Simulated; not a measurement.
# GdNi (CrB type): zero-pressure volume and bulk modulus with LDA

Aim: take the cell of GdNi (CrB type) to zero pressure with LDA with U = 6 eV on Gd 4f, then fit an equation of state.

Method: DFT LDA with U = 6 eV on Gd 4f, scalar-relativistic, plane waves, PAW.

12 further runs of the same task are left out: 10 that didn't finish, 2 set aside as unsound or not needed.

## (1) Starting point

Symmetry: Cmcm, No. 63, orthorhombic system. The conventional cell has a = 3.784 Å, b = 10.370 Å, c = 4.203 Å, α = 90.00°, β = 90.00°, γ = 90.00°. Around Gd (site symmetry m2m) lie 7 Ni at 2.89 to 3.00 Å. Ni (site symmetry m2m) has 2 Ni at 2.56 Å and 7 Gd at 2.89 to 3.00 Å as nearest neighbours.

As a file:

```cif
data_structure
_symmetry_space_group_name_H-M 'P 1'
_symmetry_Int_Tables_number 1
_cell_length_a 5.5192
_cell_length_b 5.5192
_cell_length_c 4.2034
_cell_angle_alpha 90.000
_cell_angle_beta 90.000
_cell_angle_gamma 139.908
_cell_volume 82.46
loop_
_atom_site_label
_atom_site_type_symbol
_atom_site_fract_x
_atom_site_fract_y
_atom_site_fract_z
_atom_site_occupancy
Gd1 Gd 0.86047 0.13953 0.25000 1
Gd2 Gd 0.13953 0.86047 0.75000 1
Ni1 Ni 0.57089 0.42911 0.25000 1
Ni2 Ni 0.42911 0.57089 0.75000 1
```

An earlier run on this cell at PBE+U (U_eff = 6 eV on Gd 4f) gave 0.86 GPa at 20.615 Å³/atom (8×8×8 mesh), metallic, moments in the atoms' spheres Gd 7.12; Ni -0.13 μB.

## (2) At the given cell

File input.yaml:

```yaml
crystal:
  lattice:
    - [1.89182231, -5.1848047472, 0.0]
    - [1.89182231, 5.1848047472, 0.0]
    - [0.0, 0.0, 4.2034394837]
  atoms:
    - { symbol: Gd, position: [0.8604710157, 0.1395289843, 0.25], spin: 7.84 }
    - { symbol: Gd, position: [0.1395289843, 0.8604710157, 0.75], spin: 7.84 }
    - { symbol: Ni, position: [0.5708918103, 0.4291081897, 0.25], spin: -0.14 }
    - { symbol: Ni, position: [0.4291081897, 0.5708918103, 0.75], spin: -0.14 }
basis:
  ecutwfc: 420
  ecutrho_ratio: 4
kpoints:
  mp_grid: { grid: [8, 8, 8] }
hamiltonian:
  xc: lda
  hubbard: { sites: [{ species: Gd, l: f, u_eff: 6.0 }] }
scf:
  occupations: { method: gaussian, width: 0.05 }
  lower_state_search: "off"
output:
  forces: true
  stress: true
  eigenvalues: true
  populations: true
magnetization:
  spin_polarized: true
relax:
  f_tol: 0.02
  max_steps: 40
  cell: { stress_tol: 0.2, fix: [volume] }
checkpoint:
  read: start.run
  write: ck
  compress: false
  write_wavefunctions: false
  write_every: 100000
```

start.run holds the state of a PBE+U run on this cell.

On the command line:

```bash
dft run input.yaml --threads 4 --pin off --max-ram 6144MiB --backend cpu --events-out ev --progress --plain --runs-dir out
```

The log of the run:

```text
Warning: checkpoint.read: basis.xc_grid differs: saved 2, current 1 (points along each axis for each point of the dense box; where the key is left out runs that use forces, runs that use the stress, dielectric runs by a finite field, finite-displacement phonons, runs of phonons.displacement_patterns under a GGA or a meta-GGA, phonons by method: dfpt, dielectric runs by the response, runs on support functions, runs on PAW files under a meta-GGA or a hybrid on one, runs at kind: all_electron or under a hybrid on a GGA, runs under a text's formulas of a gradient, and runs on PAW files that evaluate rPW86 or Becke's exchange or LYP's correlation can take a finer level, which can go by the root key accuracy; a number is taken as typed: the saved number, typed, holds this deck to the state's level, where the deck is accepted there); the SCF iterates at this deck's level from the saved density; a trajectory continued from that state goes on on another energy surface; basis.xc_grid: 2, typed and accepted, keeps it on the saved one
Warning: checkpoint.read: spin seed differs: saved 04fb93e2a696…, current 79fff07a346b…; the loaded state replaces the seed-built initial guess (but the starting_ns of a DFT+U solve that opens without the state's occupation matrices), so the run may converge into the producing seed's basin, or, where the symmetry group that follows from this deck's starting moments and starting_ns does not hold the saved magnetisation, lose that magnetisation at its first build. Where atoms have moved since the state was saved, this difference can also decide whether moments are moved with them. A self-consistent run of this deck without the state starts from its starting moments and, under a DFT+U term, its starting_ns
Warning: checkpoint.read: hamiltonian.xc differs: saved pbe, current lda; the SCF iterates under this deck's functional from the saved state
Warning: RAYON_NUM_THREADS=4 ignored (pool sized by the plan → 4); use --threads N
Gd: projections on atomic orbitals take those of the free atom [Kr 4d10] 4f7 5s2 5p6 5d1 6s2, of charge +0.00 (hamiltonian.pseudopotentials.projection_atoms); the dataset's partial waves leave at most 2.5e-4 of an orbital's norm unspanned inside its sphere
Ni: projections on atomic orbitals take those of the free atom [Ne] 3s2 3p6 3d8 4s2, of charge +0.00 (hamiltonian.pseudopotentials.projection_atoms); the dataset's partial waves leave at most 1.6e-6 of an orbital's norm unspanned inside its sphere
Engine: dft, x86_64-unknown-linux-gnu
Pseudopotentials: kind: paw
Pseudopotential: Gd, paw, valence charge 18, recommended cutoff 420 eV (normal), Gd.paw
Pseudopotential: Ni, paw, valence charge 18, recommended cutoff 420 eV (normal), Ni.paw
Functional definition: SPW92
  exchange = slater_x
  correlation = pw_c
Crystal: 4 atoms, lattice volume = 82.461 Å³
Basis set: ecut = 420 eV, 1625 PW (Γ)
Bands: 53, of which v1, the nominal top of the filled ones, is band 36 counted from 1 (35 counted from 0)
Symmetry: 8 space group operations
Space group: Cmcm (ITA 63), of the structure as read, at distance tolerance 4.4e-5 Å
Magnetic group: BNS 63.457 (UNI 555), of the structure as read, at distance tolerance 4.4e-5 Å
k-points: 105 of 512
Non-local potential: Gd, projectors of the file, l = 0: 3, l = 1: 2, l = 2: 2, l = 3: 3
Non-local potential: Ni, projectors of the file, l = 0: 3, l = 1: 2, l = 2: 3, l = 3: 1
PAW form: soft (Blöchl's): semilocal exchange-correlation on the pseudo side does not see the compensation charge
PAW frozen core: Gd, regenerated for the run's functional, and the local potential with it (the file was generated under x = pbe(κ = 0.804, μ = 0.2195149727645171), c = pbe(β = 0.06672455060314922))
PAW frozen core: Ni, regenerated for the run's functional, and the local potential with it (the file was generated under x = pbe(κ = 0.804, μ = 0.2195149727645171), c = pbe(β = 0.06672455060314922))
PAW one-centre angular grid: Gd, 590 points (default); XC on 64 Gauss nodes
PAW one-centre angular grid: Ni, 590 points (default); XC on 64 Gauss nodes
Initial density: read from a saved state, or passed on in memory by an earlier SCF of this step, an earlier step, the calling program or the single point that the run made first
Starting moments: Σ|m| = 15.96 μB on 4 of 4 sites; this step starts from the density that it was given
Initial wavefunctions: pseudopotential atomic-orbital guess
Functional: x = slater, c = lda
iter 1 solved again at ethr=1.25e-4 eV; its pass at ethr=3.10e-3 eV (dr2=9.02e-2 eV) is discarded
SCF iter   1: F=—  HF=-29801.546384 eV  |F-HF|=—  |Δ(HF+E_count)|=         —  Δρ=8.18e-3 (↑6.62e-3 ↓8.18e-3)  dr2=9.22e-2  dr2_m=8.46e-4  M=14.610 μB ∫|m|=15.143 μB  β_m=0.30  ethr=1.25e-4  ⟨swp⟩=2.1  Hψ=54178  notcnv=0
preconditioner: auto → Kerker (q_TF=auto, 2.667 Å⁻¹)  [metal: Δε(μ)=0.009 eV  Ē_g=11.194 eV  σ=0.050 eV  W_gap=0.10  n_scr=26 (ndim 8)  ℏωp=29.5 eV  f_vac=0.000  D(μ)=2.55/eV (n_scr^D=20)]
spin=Collinear: Kerker preconditioning applied to the charge; magnetization (m = ρ↑ − ρ↓) channel mixes plain (no charge-response kernel on spin).
SCF iter   2: F=—  HF=-29801.545289 eV  |F-HF|=—  |Δ(HF+E_count)|=   1.10e-3  Δρ=7.40e-3 (↑7.40e-3 ↓4.43e-3)  dr2=1.17e-1  dr2_m=2.09e-3  M=14.601 μB ∫|m|=15.086 μB  β_m=0.24  ethr=1.25e-4  ⟨swp⟩=2.1  Hψ=17313  notcnv=0
SCF iter   3: F=—  HF=-29801.537017 eV  |F-HF|=—  |Δ(HF+E_count)|=   8.27e-3  Δρ=2.15e-3 (↑1.57e-3 ↓2.15e-3)  dr2=5.50e-3  dr2_m=1.07e-3  M=14.604 μB ∫|m|=15.106 μB  β_m=0.20  ethr=1.25e-4  ⟨swp⟩=2.3  Hψ=16126  notcnv=0  defer=321
SCF iter   4: F=—  HF=-29801.536691 eV  |F-HF|=—  |Δ(HF+E_count)|=   3.26e-4  Δρ=1.90e-3 (↑1.05e-3 ↓1.90e-3)  dr2=2.70e-3  dr2_m=5.41e-4  M=14.603 μB ∫|m|=15.098 μB  β_m=0.40  ethr=7.64e-6  ⟨swp⟩=1.2  Hψ=11394  notcnv=0  defer=321
SCF iter   5: F=—  HF=-29801.536236 eV  |F-HF|=—  |Δ(HF+E_count)|=   4.55e-4  Δρ=4.36e-4 (↑1.52e-4 ↓4.36e-4)  dr2=1.02e-4  dr2_m=4.82e-5  M=14.599 μB ∫|m|=15.073 μB  β_m=0.73  ethr=3.75e-6  ⟨swp⟩=2.4  Hψ=18666  notcnv=0  defer=321
SCF iter   6: F=—  HF=-29801.536237 eV  |F-HF|=—  |Δ(HF+E_count)|=   9.16e-7  Δρ=7.15e-5 (↑5.27e-5 ↓7.15e-5)  dr2=3.45e-6  dr2_m=2.21e-6  M=14.598 μB ∫|m|=15.064 μB  β_m=0.78  ethr=1.41e-7  ⟨swp⟩=2.5  Hψ=16172  notcnv=0  defer=321
SCF iter   7: F=—  HF=-29801.536243 eV  |F-HF|=—  |Δ(HF+E_count)|=   5.89e-6  Δρ=1.93e-4 (↑1.93e-4 ↓1.39e-4)  dr2=6.91e-5  dr2_m=6.00e-7  M=14.598 μB ∫|m|=15.062 μB  β_m=0.78  ethr=4.79e-9  ⟨swp⟩=2.0  Hψ=18015  notcnv=0  defer=321
SCF iter   8: F=—  HF=-29801.536238 eV  |F-HF|=—  |Δ(HF+E_count)|=   4.75e-6  Δρ=4.10e-5 (↑4.10e-5 ↓3.18e-5)  dr2=3.50e-6  dr2_m=1.69e-8  M=14.598 μB ∫|m|=15.062 μB  β_m=0.85  ethr=4.79e-9  ⟨swp⟩=2.0  Hψ=17918  notcnv=0  defer=321
SCF iter   9: F=—  HF=-29801.536238 eV  |F-HF|=—  |Δ(HF+E_count)|=   1.60e-7  Δρ=1.23e-5 (↑1.23e-5 ↓9.42e-6)  dr2=3.18e-7  dr2_m=1.73e-9  M=14.598 μB ∫|m|=15.062 μB  β_m=0.93  ethr=4.79e-9  ⟨swp⟩=1.0  Hψ=10465  notcnv=0  defer=321
iter 10 did not close the SCF: its close was put off until two iterations running show no level that it waits for move by more than its bar (scf_convergence_deferred on its scf_iter line)
SCF iter  10: F=-29801.536238 eV  HF=-29801.536238 eV  |F-HF|=1.66e-8  |Δ(HF+E_count)|=   1.83e-8  Δρ=2.63e-6 (↑2.54e-6 ↓2.63e-6)  dr2=2.04e-8  dr2_m=4.32e-12  M=14.598 μB ∫|m|=15.062 μB  β_m=0.96  ethr=1.39e-10  ⟨swp⟩=7.7  Hψ=38840  notcnv=0
iter 11 did not close the SCF: its close was put off until two iterations running show no level that it waits for move by more than its bar (scf_convergence_deferred on its scf_iter line)
SCF iter  11: F=-29801.536238 eV  HF=-29801.536238 eV  |F-HF|=2.73e-9  |Δ(HF+E_count)|=   1.03e-9  Δρ=1.06e-6 (↑9.36e-7 ↓1.06e-6)  dr2=2.95e-9  dr2_m=3.16e-12  M=14.598 μB ∫|m|=15.062 μB  β_m=0.93  ethr=2.83e-11  ⟨swp⟩=1.5  Hψ=22742  notcnv=0
SCF iter  12: F=-29801.536238 eV  HF=-29801.536238 eV  |F-HF|=5.09e-11  |Δ(HF+E_count)|=  1.96e-10  Δρ=1.20e-7 (↑1.15e-7 ↓1.20e-7)  dr2=4.92e-11  dr2_m=5.41e-13  M=14.598 μB ∫|m|=15.062 μB  ethr=4.10e-12  ⟨swp⟩=1.3  Hψ=22594  notcnv=0
SCF 1 converged in 12 iterations: F = -29801.536238 eV  dr2 = 4.92e-11
relax step   1: F+E_penalty+E_count = -29801.53623801 eV  Δ(F+E_penalty+E_count) = +0.000e0 eV  max|allowed force component| = 2.198e-1 eV/Å  Δτ_max = 0.0000 Å  P = -6.876 GPa  Ω = 82.461 Å³  fix = [volume]  reactions: volume -6.876 GPa  (12 SCF iters, dr2 threshold 1.00e-7 eV, accepted)
[... 17 lines left out ...]
relax step   2: F+E_penalty+E_count = -29801.52141055 eV  Δ(F+E_penalty+E_count) = +1.483e-2 eV  max|allowed force component| = 4.119e-1 eV/Å  Δτ_max = 0.0714 Å  P = -5.989 GPa  Ω = 82.461 Å³  energy of the carried Pulay correction = +1.087e-17 eV  fix = [volume]  (10 SCF iters, dr2 threshold 4.00e-7 eV, rejected (line search))
[... 16 lines left out ...]
relax step   3: F+E_penalty+E_count = -29801.54478569 eV  Δ(F+E_penalty+E_count) = -8.548e-3 eV  max|allowed force component| = 1.000e-1 eV/Å  Δτ_max = 0.0247 Å  P = -6.516 GPa  Ω = 82.461 Å³  energy of the carried Pulay correction = +2.175e-17 eV  fix = [volume]  reactions: volume -6.516 GPa  (12 SCF iters, accepted)
[... 13 lines left out ...]
relax step   4: F+E_penalty+E_count = -29801.54792579 eV  Δ(F+E_penalty+E_count) = -3.140e-3 eV  max|allowed force component| = 1.587e-2 eV/Å  Δτ_max = 0.0239 Å  P = -6.236 GPa  Ω = 82.461 Å³  energy of the carried Pulay correction = +2.175e-17 eV  fix = [volume]  reactions: volume -6.236 GPa  (8 SCF iters, dr2 threshold 4.00e-7 eV, accepted)
[... 11 lines left out ...]
relax step   5: F+E_penalty+E_count = -29801.54793678 eV  Δ(F+E_penalty+E_count) = -1.099e-5 eV  max|allowed force component| = 1.583e-2 eV/Å  Δτ_max = 0.0000 Å  P = -6.237 GPa  Ω = 82.461 Å³  fix = [volume]  reactions: volume -6.237 GPa  stress off target by 3.73e-2 GPa on what of the cell is left free  SCF on the basis re-selected at this cell (its energy is not comparable with the rows above)  (6 SCF iters)
basis re-selected at this cell: Δ(F+E_penalty+E_count) = -1.099e-5 eV, ΔP = -0.000 GPa vs the last step (what re-selecting the basis moved, of the pressure what is left beyond the Pulay correction that the steps carried, after the strain that the cell walked since its last selection, with what the two solves' SCF thresholds leave and, on support functions, any second-order correction that the steps lacked; it is no measure of the basis error at this ecutwfc). This SCF's stress stands 3.73e-2 GPa from its target on what of the cell is left free (relax.cell.stress_tol is 2.00e-1 GPa) and its largest allowed force component is 1.58e-2 eV/Å (relax.f_tol is 2.00e-2 eV/Å): within both
SCF converged after 6 iterations
Magnetization: 14.6170 μB (43.3085 up, 28.6915 down)
Absolute magnetization: 15.0643 μB (∫|ρ↑−ρ↓|, with the PAW one-centre terms)
Spin contamination: 0.0605 ħ² per cell (⟨S²⟩ above its minimum at these occupations)
Per-site moments (μB) at R_I (Å): [(7.102117851629403, 1.1756301609354007), (7.102117851629404, 1.1756301609354007), (-0.0993224362310856, 1.040217855750967), (-0.09932243623108492, 1.040217855750967)]
Free energy (F): -29801.547937 eV
Harris-Foulkes:  -29801.547937 eV  (|F-HF|=3.64e-11)
Internal energy: -29801.545223 eV  (E = F + TS)
E sigma→0 (E₀):  -29801.546580 eV
Entropy (-TS):   -0.002714 eV (-0.678 meV/atom)
Fermi energy:    14.355661 eV
--- Per-component energies (eV) ---
  E_band       = -721.988618
  E_kinetic    = 1381.964454
  E_local      = -12682.195154  (includes V_loc(G=0)·N_el)
  E_nonlocal   = 1866.252911
  E_hartree    = 5377.723870
  E_xc         = -633.238273
  E_vxc        = -725.710548  (∫ρ·V_xc dr)
  E_hubbard    = 0.162205  (on-site DFT+U / exact-exchange correction)
  E_vhub       = -41.795050  (the Hubbard potential's part of the band-sum identity)
  E_paw        = -15620.350085  (= ΣΔE_a)
  E_vpaw       = -1275.953287  (= ΣTr[D̂ρ^β])
  E_aug_tail   = 0.000870  (compensation charges beyond the density's cutoff)
  E_ewald      = -9495.292328
  E_core_change = 3.426307  (= ΣΔE_core)
  E_smearing   = -0.002714  (= −TS)
  E_closure    = 0.000000  (closes the sum)
  Σ components = -29801.547937   (vs F -29801.547937, Δ=0.00e0)
--- Forces (eV/Å), atoms counted from 1 ---
  atom   1  Gd     0.00000000    -0.00255490     0.00000000
  atom   2  Gd     0.00000000     0.00255490    -0.00000000
  atom   3  Ni     0.00000000     0.01582893    -0.00000000
  atom   4  Ni     0.00000000    -0.01582893     0.00000000
  max |Σ_I F_I| component: 0.00e0 eV/Å
--- Stress (GPa, compression-positive) ---
       -6.199329       0.000000       0.000000
        0.000000      -6.240514      -0.000000
        0.000000      -0.000000      -6.270181
  P = ⅓ Tr σ = -6.2367 GPa (-62.367 kbar)
--- Band table (eV; the first three rows and the last of 210) ---
  k-point 0 ↑: bands = ["-87.6801", "-87.6701", "-48.5450", "-48.5257", "-48.5147", "-48.5049", "-48.4997", "-48.4764", "-30.7563", "-30.6969", "-8.4252", "-8.2416", "-8.0444", "-7.9723", "-7.9600", "-7.9262", "6.4577", "6.4806", "6.4827", "6.4887", "6.4908", "6.4963", "6.5108", "6.5138", "6.5231", "6.5316", "6.5343", "6.5396", "6.5445", "6.5523", "7.9533", "10.9779", "11.3971", "11.6383", "11.8365", "12.0338", "12.5348", "12.9839", "13.0147", "13.0275", "13.1510", "13.2853", "15.1378", "15.1965", "15.3318", "16.0358", "16.2874", "16.5523", "17.6077", "17.8642", "18.3675", "18.9663", "19.5322"]
[... 3 lines left out ...]
Occupation matrices written to <dir>
--- Relaxed structure (4 steps of the walk, 3 accepted, 1 SCFs on fresh bases) ---
  F+E_penalty+E_count = -29801.54793678 eV   max|allowed force component| = 1.583e-2 eV/Å   (the final SCF, on the basis selected at the relaxed cell)
  cell:  # Å, volume = 82.4608 Å³
    - [1.8890594039141198, -5.219955147175053, 0.0]
    - [1.8890594039141198, 5.219955147175053, 0.0]
    - [0.0, 0.0, 4.181240628742878]
  atoms:
    - { symbol: Gd, position: [0.8631263247901668, 0.13687367520983312, 0.25] }
    - { symbol: Gd, position: [0.13687367520983312, 0.8631263247901668, 0.75] }
    - { symbol: Ni, position: [0.567535779811381, 0.43246422018861896, 0.25] }
    - { symbol: Ni, position: [0.43246422018861896, 0.567535779811381, 0.75] }
--- Löwdin populations: 4 sites ---
  site symbol       q [e]    m [muB]
     0     Gd     18.0591     7.4030
     1     Gd     18.0591     7.4030
     2     Ni     17.7740    -0.1180
     3     Ni     17.7740    -0.1180
  spilling = 0.004637 (of n_electrons = 72.000000)
```

It took 62 s on 4 threads of AMD EPYC 7R43 (Zen 3), shared host; peak memory 1.2 GiB.

Relaxation path:

```
step  energy from step 1 (meV/atom)  largest force component (eV/Å)  pressure (GPa)  volume (Å³/atom)
   1                            0.0                           0.220           -6.88            20.615
   2                            3.7                           0.412           -5.99            20.615
   3                           -2.1                           0.100           -6.52            20.615
   4                           -2.9                           0.016           -6.24            20.615
   5                           -2.9                           0.016           -6.24            20.615
```

Step 1 is the start. Step 2 was tried and not accepted. Step 5 repeats the geometry before it on a plane-wave basis chosen anew for the final cell, which leaves the energy as it was.

Read off: volume 20.615 Å³/atom, pressure -6.24 GPa, a metal on this mesh, moments in the atoms' spheres Gd 7.10; Ni -0.10 μB.

(Continued in part 2 of 4.)
